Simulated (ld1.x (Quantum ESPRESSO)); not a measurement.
# An ultrasoft potential for germanium, from input to tests

Do these settings give a usable potential? It is generated, then checked for transferability, scattering, ghosts and hardness.

Program: ld1.x (Quantum ESPRESSO) 7.5. Reference atom: PBEsol, scalar-relativistic, spherical and spin-unpolarised. All values are calculated.

## Step 1: Starting point

The settings as typed:

- element: germanium (Ge, Z = 32)
- type: ultrasoft
- frozen core: [Ne]
- valence charge: 22
- reference configuration: 3s2 3p6 3d10 4s2 4p2
- partial waves: 3s (bound): rcut 0.85, rcutus 1.15 bohr; 4s (bound): rcut 0.85, rcutus 1.15 bohr; 3p (bound): rcut 0.95, rcutus 1.00 bohr; 4p (bound): rcut 0.95, rcutus 1.00 bohr; 3d (bound): rcut 0.55, rcutus 0.70 bohr; 3d channel at -1.65 Ry: rcut 0.55, rcutus 0.70 bohr
- local potential: all-electron potential smoothed inside 0.65 bohr (lloc = -1)
- core correction: Bessel-smoothed model core inside 0.55 bohr
- augmentation charge: built from norm-conserving waves at rcut, not smoothed further

## Step 2: Generating the potential

File Ge.in:

```
 &input
   title='Ge', zed=32., rel=1, dft='PBESOL', iswitch=3,
   config='[Ar] 3d10 4s2 4p2',
   nld=3, rlderiv=1.25, eminld=-14.0, emaxld=5.0, deld=0.04
 /
 &inputp
   pseudotype=3, tm=.true., lloc=-1, rcloc=0.65,
   nlcc=.true., new_core_ps=.true., rcore=0.55,
   file_pseudopw='Ge.UPF', file_wfcaegen='ae.wfc', file_wfcncgen='nc.wfc', file_beta='beta', file_chi='chi', file_wfcusgen='us.wfc'
 /
6
3S  1  0   2.00   0.00  0.85  1.15  0.0
4S  2  0   2.00   0.00  0.85  1.15  0.0
3P  2  1   6.00   0.00  0.95  1.00  0.0
4P  3  1   2.00   0.00  0.95  1.00  0.0
3D  3  2  10.00   0.00  0.55  0.70  0.0
3D  3  2   0.00  -1.65  0.55  0.70  0.0
 &test
   configts(1)='3s2 3p6 3d10 4s2 4p2'
 /
```

On the command line:

```console
$ ld1.x < Ge.in > Ge.out
```

What the program wrote to Ge.out (without the banner and most projector matrices):

```text
     Program LD1 v.7.5
     --------------------------- All-electron run ----------------------------

     Ge
     scalar relativistic calculation

     atomic number is 32.00
     dft =PBESOL   lsd =0 sic =0 latt =0  beta=0.20 tr2=1.0E-14
     Exchange-correlation= PBESOL
                           (   1   4  10   8   0   0   0)
     mesh =1207 r(mesh) = 100.41023 a.u. xmin = -7.00 dx = 0.01250
     1 Ry =  13.60569312 eV, c = 137.03599908

     n l     nl                  e(Ry)          e(Ha)          e(eV)
     1 0     1S 1( 2.00)      -804.9585      -402.4792    -10952.0180
     2 0     2S 1( 2.00)      -100.7399       -50.3699     -1370.6359
     2 1     2P 1( 6.00)       -88.0571       -44.0285     -1198.0777
     3 0     3S 1( 2.00)       -12.3563        -6.1782      -168.1161
     3 1     3P 1( 6.00)        -8.4836        -4.2418      -115.4256
     3 2     3D 1(10.00)        -2.1544        -1.0772       -29.3123
     4 0     4S 1( 2.00)        -0.8631        -0.4316       -11.7433
     4 1     4P 1( 2.00)        -0.2864        -0.1432        -3.8968

     final scf error:  9.8E-15 reached in  36 iterations

     Etot =   -4194.589934 Ry,   -2097.294967 Ha,  -57070.303424 eV

     Ekin =    4270.140783 Ry,    2135.070392 Ha,   58098.225088 eV
     Encl =  -10112.824798 Ry,   -5056.412399 Ha, -137591.990814 eV
     Eh   =    1803.960466 Ry,     901.980233 Ha,   24544.132508 eV
     Exc  =    -155.866385 Ry,     -77.933193 Ha,   -2120.670205 eV

     normalization and overlap integrals

     s(1S/1S) =  1.000000  <r> =   0.0470  <r2> =    0.0030  r(max) =   0.0309
     s(2S/2S) =  1.000000  <r> =   0.2102  <r2> =    0.0521  r(max) =   0.1754
     s(2P/2P) =  1.000000  <r> =   0.1838  <r2> =    0.0414  r(max) =   0.1418
     s(3S/3S) =  1.000000  <r> =   0.6247  <r2> =    0.4503  r(max) =   0.5402
     s(3P/3P) =  1.000000  <r> =   0.6474  <r2> =    0.4936  r(max) =   0.5402
     s(3D/3D) =  1.000000  <r> =   0.7368  <r2> =    0.6976  r(max) =   0.5012
     s(4S/4S) =  1.000000  <r> =   2.1153  <r2> =    5.1783  r(max) =   1.7494
     s(4P/4P) =  1.000000  <r> =   2.8834  <r2> =    9.9356  r(max) =   2.2184

     ------------------------ End of All-electron run ------------------------

     --------------------- Generating US pseudopotential ---------------------

      Generating local potential from pseudized AE potential:
      Matching radius rcloc =   0.6500

      Local pseudo, rcloc= 0.644 Estimated cut-off energy=    59.16 Ry

      Computing core charge for nlcc:

       r > 0.55 : true rho core
      Core charge pseudized with two Bessel functions
      Integrated core pseudo-charge :   1.00

      Wfc   3S  rcut= 0.847  Using Troullier-Martins method
      Wfc-us  3S rcutus= 1.144  Estimated cut-off energy=    42.47 Ry

      Wfc   4S  rcut= 0.847  Using Troullier-Martins method
      Wfc-us  4S rcutus= 1.144  Estimated cut-off energy=    87.76 Ry

      Wfc   3P  rcut= 0.960  Using Troullier-Martins method
      Wfc-us  3P rcutus= 1.009  Estimated cut-off energy=    82.12 Ry

      Wfc   4P  rcut= 0.960  Using Troullier-Martins method
      Wfc-us  4P rcutus= 1.009  Estimated cut-off energy=   151.56 Ry

      Wfc   3D  rcut= 0.554  Using Troullier-Martins method
      Wfc-us  3D rcutus= 0.694  Estimated cut-off energy=   235.64 Ry

      Wfc   3D  rcut= 0.554  Using Troullier-Martins method
      Wfc-us  3D rcutus= 0.694  Estimated cut-off energy=   237.28 Ry

     ------------------- End of pseudopotential generation -------------------

     [... the all-electron block is printed once more ...]


     Computing logarithmic derivative in   1.25613
     Computing logarithmic derivative in   1.25613
     Computing the partial wave expansion
     R is outside the sphere for l=    0 j= 0.00
     R is outside the sphere for l=    0 j= 0.00
     R is outside the sphere for l=    1 j= 0.00
     R is outside the sphere for l=    1 j= 0.00
     R is outside the sphere for l=    2 j= 0.00
     R is outside the sphere for l=    2 j= 0.00

     ---------------------- Testing the pseudopotential ----------------------

     Ge
     scalar relativistic calculation

     atomic number is 32.00   valence charge is 22.00
     dft =PBESOL   lsd =0 sic =0 latt =0  beta=0.20 tr2=1.0E-14
     mesh =1207 r(mesh) = 100.41023 xmin = -7.00 dx = 0.01250

     n l     nl             e AE (Ry)        e PS (Ry)    De AE-PS (Ry)
     1 0     3S   1( 2.00)      -12.35631      -12.63999        0.28369  !
     2 1     3P   1( 6.00)       -8.48363       -8.76415        0.28052  !
     3 2     3D   1(10.00)       -2.15441       -2.43418        0.27977  !
     2 0     4S   1( 2.00)       -0.86312       -0.81040       -0.05272  !
     3 1     4P   1( 2.00)       -0.28641       -0.25271       -0.03370  !

     eps = 8.3E-15  iter = 20

     Etot =   -4194.589934 Ry,   -2097.294967 Ha,  -57070.303424 eV
     Etotps =  -591.440781 Ry,    -295.720390 Ha,   -8046.961760 eV

     Ekin =     283.789702 Ry,     141.894851 Ha,    3861.155603 eV
     Encl =   -1421.226155 Ry,    -710.613078 Ha,  -19336.766924 eV
     Ehrt =     498.830712 Ry,     249.415356 Ha,    6786.937594 eV
     Ecxc =     -53.156039 Ry,     -26.578019 Ha,    -723.224751 eV
     (Ecc =      -2.426624 Ry,      -1.213312 Ha,     -33.015901 eV)
     Epseu=     100.320998 Ry,      50.160499 Ha,    1364.936717 eV

     ---------------------- End of pseudopotential test ----------------------
```

Wall time 3.1 s (1 thread of Intel Xeon 6975P-C, shared host). This counts the later configuration tests of the new file too.

All-electron and pseudo partial waves u(r) = r·R(r), from the program's wave files:

```tsv
r (bohr)	4s AE	4s PS	3s AE	3s PS
0.057	0.0164	0.2182	0.0618	0.2410
0.115	-0.1909	0.4242	-0.6720	0.4774
0.172	-0.1894	0.5966	-0.6934	0.6926
0.230	-0.0557	0.7301	-0.2572	0.8868
0.288	0.1074	0.8135	0.2992	1.0497
0.345	0.2383	0.8440	0.7772	1.1750
0.402	0.3189	0.8249	1.1195	1.2632
0.460	0.3480	0.7604	1.3246	1.3144
0.518	0.3319	0.6593	1.4090	1.3279
0.575	0.2832	0.5349	1.4054	1.3074
0.632	0.2123	0.3964	1.3440	1.2577
0.690	0.1262	0.2515	1.2458	1.1830
0.747	0.0350	0.1135	1.1311	1.0918
0.805	-0.0596	-0.0162	1.0078	0.9876
0.862	-0.1504	-0.1300	0.8882	0.8800
0.920	-0.2383	-0.2311	0.7729	0.7710
0.977	-0.3185	-0.3171	0.6686	0.6688
1.035	-0.3931	-0.3932	0.5729	0.5732
1.092	-0.4588	-0.4589	0.4895	0.4896
1.150	-0.5179	-0.5179	0.4150	0.4150
1.208	-0.5695	-0.5695	0.3505	0.3505
1.265	-0.6130	-0.6130	0.2958	0.2958
1.322	-0.6497	-0.6497	0.2490	0.2490
1.380	-0.6808	-0.6808	0.2084	0.2084
1.438	-0.7058	-0.7058	0.1741	0.1741
1.495	-0.7250	-0.7250	0.1456	0.1456
```

(Continued in part 2 of 2.)
